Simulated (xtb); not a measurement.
# CH8OP2Si (SMILES CO[SiH](P)P) at GFN2-xTB, part 2 of 2

xtb 6.7.1. Earlier steps stand in the parts before.

## (3) The doublet cation, same level

Contents of coord:

```
$coord angs
    -1.2441400    -1.6446700     0.7575100  C
    -0.2454400    -0.7066200     1.0250400  O
     0.1720500     0.5361400     0.0708200  Si
     0.2704800    -0.2284200    -2.0535400  P
     2.1941800     1.0235200     0.8941300  P
    -1.0461400    -2.5329300     1.3569300  H
    -2.2245600    -1.2402700     1.0188600  H
    -1.2440100    -1.9136600    -0.3037300  H
    -0.8389000     1.6077600     0.1884600  H
     1.0447100     0.8083700    -2.5355800  H
    -0.9035500     0.3781700    -2.4641400  H
     2.3584700     2.1416100     0.0967500  H
     1.7068200     1.7710000     1.9484900  H
$end
```

Launch:

```console
$ xtb coord -c 1 --uhf 1 --grad --gfn 2 > run.log
```

The log of the run:

```text
* xtb version 6.7.1
   ID    Z sym.   atoms
    1    6 C      1
    2    8 O      2
    3   14 Si     3
    4   15 P      4, 5
    5    1 H      6-13

           -------------------------------------------------
          |                Calculation Setup                |
           -------------------------------------------------

          program call               : xtb coord -c 1 --uhf 1 --grad --gfn 2
          coordinate file            : coord
          omp threads                :                     1

           -------------------------------------------------
          |                 G F N 2 - x T B                 |
           -------------------------------------------------

      * Hamiltonian:
        H0-scaling (s, p, d)           1.850000    2.230000    2.230000
        zeta-weighting                 0.500000
      * Dispersion:
        s8                             2.700000
        a1                             0.520000
        a2                             5.000000
        s9                             5.000000
      * Repulsion:
        kExp                           1.500000    1.000000
        rExp                           1.000000
      * Coulomb:
        alpha                          2.000000
        third order                    shell-resolved
        anisotropic                    true
        a3                             3.000000
        a5                             4.000000
        cn-shift                       1.200000
        cn-exp                         4.000000
        max-rad                        5.000000

          ...................................................
          :                      SETUP                      :
          :.................................................:
          :  # basis functions                  46          :
          :  # atomic orbitals                  43          :
          :  # shells                           21          :
          :  # electrons                        31          :
          :  max. iterations                   250          :
          :  Hamiltonian                  GFN2-xTB          :
          :  restarted?                      false          :
          :  GBSA solvation                  false          :
          :  PC potential                    false          :
          :  electronic temp.          300.0000000     K    :
          :  accuracy                    1.0000000          :
          :  -> integral cutoff          0.2500000E+02      :
          :  -> integral neglect         0.1000000E-07      :
          :  -> SCF convergence          0.1000000E-05 Eh   :
          :  -> wf. convergence          0.1000000E-03 e    :
          :  Broyden damping             0.4000000          :
          :  net charge                          1          :
          :  unpaired electrons                  1          :
          ...................................................

 iter      E             dE          RMSdq      gap      omega  full diag
   1    -16.6508475 -0.166508E+02  0.792E+00    4.30       0.0  T
   2    -16.7230940 -0.722465E-01  0.466E+00    4.08       1.0  T
   3    -16.6935107  0.295833E-01  0.376E+00    4.42       1.0  T
   4    -16.7337933 -0.402826E-01  0.247E+00    4.39       1.0  T
   5    -16.7464419 -0.126486E-01  0.109E+00    4.39       1.0  T
   6    -16.7459836  0.458314E-03  0.731E-01    4.40       1.0  T
   7    -16.7467315 -0.747892E-03  0.241E-01    4.36       1.0  T
   8    -16.7467484 -0.169220E-04  0.128E-01    4.35       1.0  T
   9    -16.7467708 -0.223848E-04  0.513E-02    4.34       1.0  T
  10    -16.7467734 -0.261913E-05  0.332E-02    4.35       1.0  T
  11    -16.7467740 -0.594178E-06  0.192E-02    4.35       1.4  T
  12    -16.7467743 -0.264429E-06  0.711E-03    4.35       3.9  T
  13    -16.7467744 -0.120741E-06  0.300E-03    4.35       9.2  T
  14    -16.7467744 -0.110296E-07  0.982E-04    4.35      28.3  T
  15    -16.7467744 -0.142495E-08  0.322E-04    4.35      86.2  T

   *** convergence criteria satisfied after 15 iterations ***

         #    Occupation            Energy/Eh            Energy/eV
      -------------------------------------------------------------
         1        2.0000           -0.9750481             -26.5324
       ...           ...                  ...                  ...
        10        2.0000           -0.6375186             -17.3478
        11        2.0000           -0.6265679             -17.0498
        12        2.0000           -0.6127226             -16.6730
        13        2.0000           -0.6046480             -16.4533
        14        2.0000           -0.5971804             -16.2501
        15        1.9943           -0.5710355             -15.5387
        16        1.0057           -0.5612219             -15.2716 (HOMO)
        17                         -0.4015252             -10.9261 (LUMO)
        18                         -0.3851592             -10.4807
        19                         -0.3780004             -10.2859
        20                         -0.3541379              -9.6366
        21                         -0.3336158              -9.0781
       ...                                ...                  ...
        43                          1.0856732              29.5427
      -------------------------------------------------------------
                  HL-Gap            0.1596967 Eh            4.3456 eV
             Fermi-level           -0.5237511 Eh          -14.2520 eV

 SCC (total)                   0 d,  0 h,  0 min,  0.015 sec
 SCC setup                      ...        0 min,  0.000 sec (  0.593%)
 Dispersion                     ...        0 min,  0.000 sec (  0.338%)
 classical contributions        ...        0 min,  0.000 sec (  0.150%)
 integral evaluation            ...        0 min,  0.002 sec ( 13.488%)
 iterations                     ...        0 min,  0.009 sec ( 55.873%)
 molecular gradient             ...        0 min,  0.004 sec ( 28.346%)
 printout                       ...        0 min,  0.000 sec (  1.128%)

         :::::::::::::::::::::::::::::::::::::::::::::::::::::
         ::                     SUMMARY                     ::
         :::::::::::::::::::::::::::::::::::::::::::::::::::::
         :: total energy             -16.612432867001 Eh    ::
         :: gradient norm              0.045479693046 Eh/a0 ::
         :: HOMO-LUMO gap              4.345567806396 eV    ::
         ::.................................................::
         :: SCC energy               -16.746744113990 Eh    ::
         :: -> isotropic ES            0.110540824785 Eh    ::
         :: -> anisotropic ES         -0.001667084292 Eh    ::
         :: -> anisotropic XC         -0.000866144808 Eh    ::
         :: -> dispersion             -0.008791279497 Eh    ::
         :: repulsion energy           0.134311246989 Eh    ::
         :: add. restraining           0.000000000000 Eh    ::
         :: total charge               1.000000000000 e     ::
         :::::::::::::::::::::::::::::::::::::::::::::::::::::

           -------------------------------------------------
          |                Property Printout                |
           -------------------------------------------------

    * Orbital Energies and Occupations

         #    Occupation            Energy/Eh            Energy/eV
      -------------------------------------------------------------
         1        2.0000           -0.9750481             -26.5324
       ...           ...                  ...                  ...
         4        2.0000           -0.8081520             -21.9909
         5        2.0000           -0.7594938             -20.6669
         6        2.0000           -0.7058194             -19.2063
         7        2.0000           -0.6951789             -18.9168
         8        2.0000           -0.6894820             -18.7618
         9        2.0000           -0.6458875             -17.5755
        10        2.0000           -0.6375186             -17.3478
        11        2.0000           -0.6265679             -17.0498
        12        2.0000           -0.6127226             -16.6730
        13        2.0000           -0.6046480             -16.4533
        14        2.0000           -0.5971804             -16.2501
        15        1.9943           -0.5710355             -15.5387
        16        1.0057           -0.5612219             -15.2716 (HOMO)
        17                         -0.4015252             -10.9261 (LUMO)
        18                         -0.3851592             -10.4807
        19                         -0.3780004             -10.2859
        20                         -0.3541379              -9.6366
        21                         -0.3336158              -9.0781
        22                         -0.3149878              -8.5713
        23                         -0.2741843              -7.4609
        24                         -0.2282580              -6.2112
        25                         -0.2239764              -6.0947
        26                         -0.1852055              -5.0397
        27                         -0.1771820              -4.8214
       ...                                ...                  ...
        43                          1.0856732              29.5427
      -------------------------------------------------------------
                  HL-Gap            0.1596967 Eh            4.3456 eV
             Fermi-level           -0.5237511 Eh          -14.2520 eV

     #   Z          covCN         q      C6AA      α(0)
     1   6 C        3.703     0.014    20.498     6.473
     2   8 O        1.622    -0.303    19.078     5.895
     3  14 Si       3.618     0.525    97.249    18.927
     4  15 P        2.882     0.092   156.324    22.467
     5  15 P        2.886     0.126   154.870    22.362
     6   1 H        0.925     0.103     1.757     2.073
     7   1 H        0.924     0.076     2.021     2.223
     8   1 H        0.924     0.061     2.192     2.315
     9   1 H        0.914     0.018     2.764     2.600
    10   1 H        0.977     0.089     1.879     2.142
    11   1 H        0.977     0.068     2.106     2.268
    12   1 H        0.977     0.052     2.288     2.364
    13   1 H        0.977     0.081     1.967     2.191

 Mol. C6AA /au·bohr⁶  :       3023.055749
 Mol. C8AA /au·bohr⁸  :     123598.471672
 Mol. α(0) /au        :         94.300820

Wiberg/Mayer (AO) data.
largest (>0.10) Wiberg bond orders for each atom

 ---------------------------------------------------------------------------
     #   Z sym  total        # sym  WBO       # sym  WBO       # sym  WBO
 ---------------------------------------------------------------------------
     1   6 C    3.905 --     7 H    0.978     6 H    0.971     8 H    0.965
                             2 O    0.963
     2   8 O    2.398 --     3 Si   1.304     1 C    0.963
     3  14 Si   3.835 --     2 O    1.304     9 H    0.846     5 P    0.809
                             4 P    0.782
     4  15 P    3.084 --    11 H    0.969    10 H    0.963     3 Si   0.782
                             5 P    0.230
     5  15 P    3.096 --    12 H    0.972    13 H    0.970     3 Si   0.809
                             4 P    0.230
     6   1 H    0.989 --     1 C    0.971
     7   1 H    0.994 --     1 C    0.978
     8   1 H    0.996 --     1 C    0.965
     9   1 H    0.998 --     3 Si   0.846
    10   1 H    0.992 --     4 P    0.963
    11   1 H    0.995 --     4 P    0.969
    12   1 H    0.997 --     5 P    0.972
    13   1 H    0.993 --     5 P    0.970
 ---------------------------------------------------------------------------

Topologies differ in total number of bonds
Writing topology from bond orders to xtbtopo.mol

molecular dipole:
                 x           y           z       tot (Debye)
 q only:        0.705       0.927      -0.695
   full:        0.572       1.330      -0.809       4.216
molecular quadrupole (traceless):
                xx          xy          yy          xz          yz          zz
 q only:        0.499       7.829      -0.159       0.859       0.072      -0.340
  q+dip:       -1.292       6.871       0.493       0.911      -0.741       0.799
   full:       -0.949       9.946      -0.474       1.468       0.014       1.424

           -------------------------------------------------
          | TOTAL ENERGY              -16.612432867001 Eh   |
          | GRADIENT NORM               0.045479693046 Eh/α |
          | HOMO-LUMO GAP               4.345567806396 eV   |
           -------------------------------------------------

------------------------------------------------------------------------
------------------------------------------------------------------------
 total:
 * wall-time:     0 d,  0 h,  0 min,  0.027 sec
 *  cpu-time:     0 d,  0 h,  0 min,  0.027 sec
 * ratio c/w:     1.000 speedup
 SCF:
 * wall-time:     0 d,  0 h,  0 min,  0.016 sec
 *  cpu-time:     0 d,  0 h,  0 min,  0.016 sec
 * ratio c/w:     0.999 speedup
```

Standard error:

```text
normal termination of xtb
```

It took 0.054 s on 1 thread of Intel Xeon Platinum 8259CL at 2.50GHz (Skylake/Cascade Lake), shared host.

## (4) Summary of results

This closing draws on all 2 parts.

At GFN2-xTB:

| quantity | value |
| --- | --- |
| singlet CH8OP2Si: total energy | -17.08305 Eh |
| singlet CH8OP2Si: dipole moment | 2.86 D |
| singlet CH8OP2Si: HOMO energy | -10.35 eV |
| singlet CH8OP2Si: LUMO energy | -6.12 eV |
| singlet CH8OP2Si: HOMO–LUMO gap | 4.23 eV |
| singlet CH8OP2Si: dispersion energy | -25.45 kJ/mol |
| singlet CH8OP2Si: largest force on an atom | 0.010 eV/Å |
| singlet CH8OP2Si: mean polarisability (D4 model) | 98.5 bohr³ |
| doublet cation: total energy | -16.61243 Eh |
| doublet cation: HOMO energy (partly filled) | -15.27 eV |
| doublet cation: LUMO energy | -10.93 eV |
| doublet cation: dispersion energy | -23.08 kJ/mol |
| doublet cation: largest force on an atom | 1.693 eV/Å |
| doublet cation: mean polarisability (D4 model) | 94.3 bohr³ |
| vertical ionisation energy (to the doublet cation) | 12.806 eV |

What this shows: The vertical ionisation energy comes to 12.81 eV (295 kcal/mol). xTB total energies overstate such differences by several eV unless an empirical shift is taken off; none is applied here. Mulliken charges (singlet CH8OP2Si) run from -0.36 on O2 to +0.52 on Si3.
